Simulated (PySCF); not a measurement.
# C₆H₁₂NO+: runs on many settings, part 2 of 2

PySCF 2.14.0. Atoms count from 0. Earlier steps stand in the parts before.

### Step 5. Excited states and response: HF/def2-SVPD

What the job is given:

```
{"job": {"kind": "uv", "xc": "HF", "basis": "def2-SVPD", "nstates": 25, "ntriplets": 5, "tda": true, "scf": {"aux": "def2-universal-jkfit", "conv": 1e-11}}, "charge": 1, "multiplicity": 1}
C      3.072410    -0.040159     1.961933
C      2.238989     0.472925     1.273732
C      1.215452     1.086044     0.449390
N      0.252107     0.064145    -0.044778
C      0.902094    -0.915629    -0.935157
C     -0.948697     0.689384    -0.742294
O     -1.867345    -0.262594    -1.068094
C     -2.850668    -0.567723    -0.083358
H      3.817359    -0.469847     2.566086
H      1.675738     1.579544    -0.411439
H      0.679195     1.836175     1.039046
H     -0.102543    -0.451924     0.769943
H      0.157149    -1.617019    -1.307810
H      1.350484    -0.397234    -1.780855
H      1.678521    -1.452947    -0.393876
H     -1.349894     1.469687    -0.079666
H     -0.575140     1.136443    -1.669949
H     -2.418282    -1.063259     0.790941
H     -3.381995     0.333829     0.229780
H     -3.550082    -1.245198    -0.566611
```

Level: TDA HF/def2-SVPD, vertical, gas phase, core orbitals frozen in the response.

The program printed:

```text
final grid: 153912 points
cycle   1  E = -362.7261388837  dE =  2.041e+00  |g| = 8.615e-01  |ddm| = 7.719e+00
cycle   2  E = -362.8868015848  dE = -1.607e-01  |g| = 5.070e-01  |ddm| = 2.702e+00
cycle   3  E = -362.9411707781  dE = -5.437e-02  |g| = 1.023e-01  |ddm| = 1.260e+00
cycle   4  E = -362.9440335114  dE = -2.863e-03  |g| = 3.513e-02  |ddm| = 4.289e-01
cycle   5  E = -362.9443497781  dE = -3.163e-04  |g| = 7.837e-03  |ddm| = 1.587e-01
cycle   6  E = -362.9443680589  dE = -1.828e-05  |g| = 2.723e-03  |ddm| = 2.690e-02
cycle   7  E = -362.9443707083  dE = -2.649e-06  |g| = 6.216e-04  |ddm| = 1.226e-02
cycle   8  E = -362.9443709640  dE = -2.557e-07  |g| = 2.759e-04  |ddm| = 2.332e-03
cycle   9  E = -362.9443710208  dE = -5.682e-08  |g| = 1.174e-04  |ddm| = 7.777e-04
cycle  10  E = -362.9443710388  dE = -1.803e-08  |g| = 5.980e-05  |ddm| = 4.182e-04
cycle  11  E = -362.9443710445  dE = -5.666e-09  |g| = 2.706e-05  |ddm| = 2.546e-04
cycle  12  E = -362.9443710457  dE = -1.263e-09  |g| = 8.031e-06  |ddm| = 1.418e-04
cycle  13  E = -362.9443710458  dE = -7.174e-11  |g| = 2.611e-06  |ddm| = 3.894e-05
cycle  14  E = -362.9443710458  dE = -1.933e-12  |g| = 8.182e-07  |ddm| = 8.692e-06
converged SCF energy = -362.9443710458

Static polarisability (au): isotropic 73.899, principal 63.379 65.721 92.598

Singlet excitations
state   eV       nm        f      main configurations
  1   6.3703    194.6   0.00010   H->L+4 0.35, H->L+5 0.09, H->L+8 0.09
  2   6.8985    179.7   0.00182   H-1->L+4 0.20, H->L+5 0.12
  3   7.0710    175.3   0.00028   H-1->L+5 0.23, H-1->L+10 0.14, H-1->L+6 0.11
  4   8.7823    141.2   0.05313   H->L 0.62, H->L+3 0.22
  5   9.0176    137.5   0.10664   H-1->L 0.63, H-1->L+3 0.20
  6  10.1477    122.2   0.00370   H-2->L 0.33, H->L+1 0.13
  7  10.1902    121.7   0.00966   H->L+1 0.39, H-2->L 0.13, H->L+3 0.11
  8  10.3791    119.5   0.10880   H->L+2 0.29, H->L+6 0.16
  9  10.4525    118.6   0.00393   H-1->L+1 0.31, H->L+2 0.09
 10  10.6043    116.9   0.25533   H-1->L+2 0.28, H-1->L+1 0.17, H-1->L+6 0.11
 11  10.8692    114.1   0.13594   H->L+2 0.23, H->L+4 0.11
 12  10.9608    113.1   0.00950   H-2->L+1 0.13, H-2->L+5 0.12, H-2->L 0.12
 13  11.0112    112.6   0.03013   H->L+12 0.16, H->L+11 0.15, H->L+1 0.13
 14  11.1658    111.0   0.14954   H-1->L+6 0.20, H-1->L+11 0.14, H-1->L+2 0.11
 15  11.2260    110.4   0.19472   H-1->L+2 0.21, H-1->L+4 0.13, H-1->L+3 0.09
 16  11.3674    109.1   0.15931   H-3->L 0.40, H-3->L+3 0.17
 17  11.4088    108.7   0.17871   H->L+9 0.09, H->L+5 0.08
 18  11.4663    108.1   0.14090   H->L+9 0.20, H->L+12 0.09, H->L+15 0.08
 19  11.5523    107.3   0.01017   H-2->L+3 0.12
 20  11.7109    105.9   0.03814   H-1->L+9 0.12
 21  11.7366    105.6   0.02441   H-2->L+1 0.17, H-2->L+2 0.15
 22  11.8050    105.0   0.10427   H-2->L+1 0.22, H-1->L+9 0.11, H-1->L+4 0.09
 23  11.9934    103.4   0.08510   H-2->L+2 0.24, H-2->L+4 0.14, H-2->L+9 0.12
 24  12.0506    102.9   0.03737   H-3->L 0.21, H-3->L+2 0.09, H-3->L+8 0.08
 25  12.0868    102.6   0.75718   H-1->L+12 0.20, H-1->L+8 0.12, H-1->L+10 0.09

Triplet excitations (Tamm-Dancoff, eV): 4.7471 5.6040 5.7039 6.6319 8.3682
```

Run time: 23 s. Hardware: 1 thread of Arm Neoverse V2, shared host; peak memory 1.2 GiB.

In short: HOMO -15.13 eV, LUMO -1.46 eV; lowest singlet 6.37 eV.

### Step 6. Nuclear shieldings: PBE0/6-311G**

Settings changed since step 5:

```diff
@@ -1,2 +1,2 @@
-{"job": {"kind": "uv", "xc": "HF", "basis": "def2-SVPD", "nstates": 25, "ntriplets": 5, "tda": true, "scf": {"aux": "def2-universal-jkfit", "conv": 1e-11}}, "charge": 1, "multiplicity": 1}
+{"job": {"kind": "nmr", "xc": "PBE0", "basis": "6-311G**", "pop": true, "scf": {"aux": "def2-universal-jkfit"}}, "charge": 1, "multiplicity": 1}
 C      3.072410    -0.040159     1.961933
```

Method: GIAO PBE0/6-311G** NMR shielding, non-relativistic, gas phase.

The program printed:

```text
final grid: 153912 points
cycle   1  E = -365.0493500412  dE =  1.304e+00  |g| = 7.180e-01  |ddm| = 3.469e+00
cycle   2  E = -364.8838040305  dE =  1.655e-01  |g| = 1.171e+00  |ddm| = 1.567e+00
cycle   3  E = -365.1535963693  dE = -2.698e-01  |g| = 1.465e-01  |ddm| = 9.971e-01
cycle   4  E = -365.1561423789  dE = -2.546e-03  |g| = 1.026e-01  |ddm| = 1.474e-01
cycle   5  E = -365.1585093088  dE = -2.367e-03  |g| = 2.679e-02  |ddm| = 6.871e-02
cycle   6  E = -365.1586715397  dE = -1.622e-04  |g| = 5.208e-03  |ddm| = 1.964e-02
cycle   7  E = -365.1586770861  dE = -5.546e-06  |g| = 1.310e-03  |ddm| = 4.642e-03
cycle   8  E = -365.1586774387  dE = -3.526e-07  |g| = 3.212e-04  |ddm| = 1.098e-03
cycle   9  E = -365.1586774576  dE = -1.898e-08  |g| = 1.112e-04  |ddm| = 2.976e-04
cycle  10  E = -365.1586774602  dE = -2.530e-09  |g| = 2.545e-05  |ddm| = 1.039e-04
cycle  11  E = -365.1586774603  dE = -1.424e-10  |g| = 5.599e-06  |ddm| = 2.154e-05
converged SCF energy = -365.1586774603

GIAO shielding tensors (ppm)
atom      isotropic    diamagn.    paramagn.     s11        s22        s33       span
  0 C       95.281     257.094    -161.812     17.811     29.875    238.158    220.347
  1 C      119.415     270.896    -151.482     29.812     32.487    295.945    266.133
  2 C      145.148     242.494     -97.346    123.060    131.719    180.665     57.605
  3 N      182.962     318.535    -135.573    154.232    185.206    209.449     55.218
  4 C      151.666     248.903     -97.236    125.432    139.233    190.334     64.902
  5 C       97.201     247.823    -150.622     65.978     97.194    128.430     62.451
  6 O      294.195     389.027     -94.833    243.820    314.782    323.982     80.163
  7 C      128.949     246.141    -117.192     89.336    108.456    189.056     99.720
  8 H       29.316      30.918      -1.602     24.538     24.666     38.744     14.206
  9 H       28.339      28.413      -0.074     23.556     28.276     33.185      9.629
 10 H       28.006      28.110      -0.104     22.101     28.432     33.485     11.384
 11 H       27.701      34.564      -6.863     22.301     26.051     34.753     12.453
 12 H       28.256      30.461      -2.205     22.830     28.170     33.768     10.938
 13 H       29.732      30.464      -0.731     26.217     26.726     36.254     10.037
 14 H       28.167      30.684      -2.517     23.041     28.021     33.438     10.397
 15 H       27.395      31.496      -4.101     22.788     28.776     30.620      7.832
 16 H       27.170      30.331      -3.161     22.370     28.323     30.815      8.445
 17 H       28.498      31.007      -2.509     24.187     26.798     34.508     10.320
 18 H       28.377      28.339       0.038     25.045     25.661     34.424      9.379
 19 H       27.546      27.634      -0.089     23.744     24.975     33.918     10.174
```

It took 35 s on 1 thread of Arm Neoverse V2, shared host; peak memory 1.1 GiB.

The references, computed at this level on geometries of the same kind, shield at (ppm): 1H TMS 32.08, 13C TMS 190.4, 15N NH3 274.6, 17O H2O 343.3. Their shielding less the atom's gives the shift. The references are single molecules in the gas phase, so shifts against H2O, NH3, PH3, H3PO4 or CFCl3 are not on the usual liquid scales and can be off by tens of ppm. Atoms listed in one row are averaged.

```tsv
atoms	environment	σ (ppm)	δ (ppm)
C0	terminal alkyne carbon	95.3	95.1
C5	sp3 CH2 bonded to N and O	97.2	93.2
C1	alkyne carbon	119.4	71.0
C7	methyl carbon bonded to O	128.9	61.4
C2	propargylic sp3 CH2 bonded to N	145.1	45.2
C4	methyl carbon bonded to N	151.7	38.7
H16	hydrogen on an sp3 CH2 bonded to N and O	27.17	4.91
H15	hydrogen on an sp3 CH2 bonded to N and O	27.39	4.69
H11	hydrogen on an ammonium nitrogen	27.70	4.38
H10	hydrogen on a propargylic sp3 CH2 bonded to N	28.01	4.08
H17, H18, H19	hydrogen on a methyl carbon bonded to O	28.14	3.94
H9	hydrogen on a propargylic sp3 CH2 bonded to N	28.34	3.74
H12, H13, H14	hydrogen on a methyl carbon bonded to N	28.72	3.36
H8	hydrogen on a terminal alkyne carbon	29.32	2.77
N3	ammonium nitrogen	183.0	91.6
O6	ether oxygen	294.2	49.1
```

Charges from the same density, by scheme (e):

```tsv
atoms	Mulliken	IAO	Hirshfeld	ESP fit
C0	-0.04	-0.14	-0.04	-0.45
C1	-0.07	-0.09	-0.04	0.24
C2	-0.15	-0.19	0.03	-0.54
N3	-0.37	-0.07	0.07	-0.21
C4	-0.24	-0.35	-0.04	-0.44
C5	0.08	0.04	0.08	-0.04
O6	-0.33	-0.35	-0.10	-0.22
C7	-0.18	-0.23	-0.02	-0.21
```

Mayer bond orders: C0–C1 2.73, C1–C2 1.02, C2–N3 0.87, N3–C4 0.88, N3–C5 0.80, C5–O6 1.09, O6–C7 0.90.

### Step 7. Run by run: electronic excitations

Excitations and ground-state properties, with basis size and wall time:

```tsv
run	lowest singlet (eV)	brightest (eV)	f	gap (eV)	α (Å³)	functions	time
PBE0/def2-SVPD	6.31	8.40	0.119	8.13	11.56	259	92 s
B3LYP/pcSseg-0	6.46	8.39	0.119	7.99	9.25	96	21 s
HF/def2-SVPD	6.37	12.09	0.757	13.66	10.95	259	23 s
```

### Step 8. What came out

This closing draws on all 2 parts.

```
                                                              quantity                                               value
                                       lowest singlet (PBE0/def2-SVPD)                         6.31 eV (196 nm), f = 0.000
                              brightest single state of those computed                         state 8, 8.40 eV, f = 0.119
                                13C shifts against TMS (PBE0/6-311G**)              95.1, 93.2, 71.0, 61.4, 45.2, 38.7 ppm
1H shifts against TMS (PBE0/6-311G**, means over atoms taken as alike)  4.91, 4.69, 4.38, 4.08, 3.94, 3.74, 3.36, 2.77 ppm
                                15N shifts against NH3 (PBE0/6-311G**)                                            91.6 ppm
                                17O shifts against H2O (PBE0/6-311G**)                                            49.1 ppm
                                           range of the lowest singlet                                     6.31 to 6.46 eV
                                         property runs in this session     5, of which 1 failed and 0 gave unsound results
```

What this shows: Single values in the summary come from the first run of each kind that ended normally (PBE0/def2-SVPD; PBE0/6-311G**), which need not be the best level. The first singlet state (HOMO→LUMO 0.68, HOMO→LUMO+1 0.25) lies at 6.31 eV and is dark; of the 25 states computed, the strongest absorption comes from state 8 at 8.40 eV (the last state computed is bright too, and its partners may lie past the list). By nearest atom (PBE0/def2-SVPD), the HOMO sits on C0, C1 about 43 % each and the LUMO on H11 23 %; C0 13 %. At PBE0/6-311G**: The largest span, 266 ppm, is at C1, where the paramagnetic term is -151 ppm. The lowest singlet runs from 6.31 eV (PBE0/def2-SVPD) to 6.46 eV (B3LYP/pcSseg-0), while the orbital gap spans 7.99 to 13.66 eV. The lowest state need not be the same one in every run. The runs solved for a few states only, so the brightest column depends on that window.
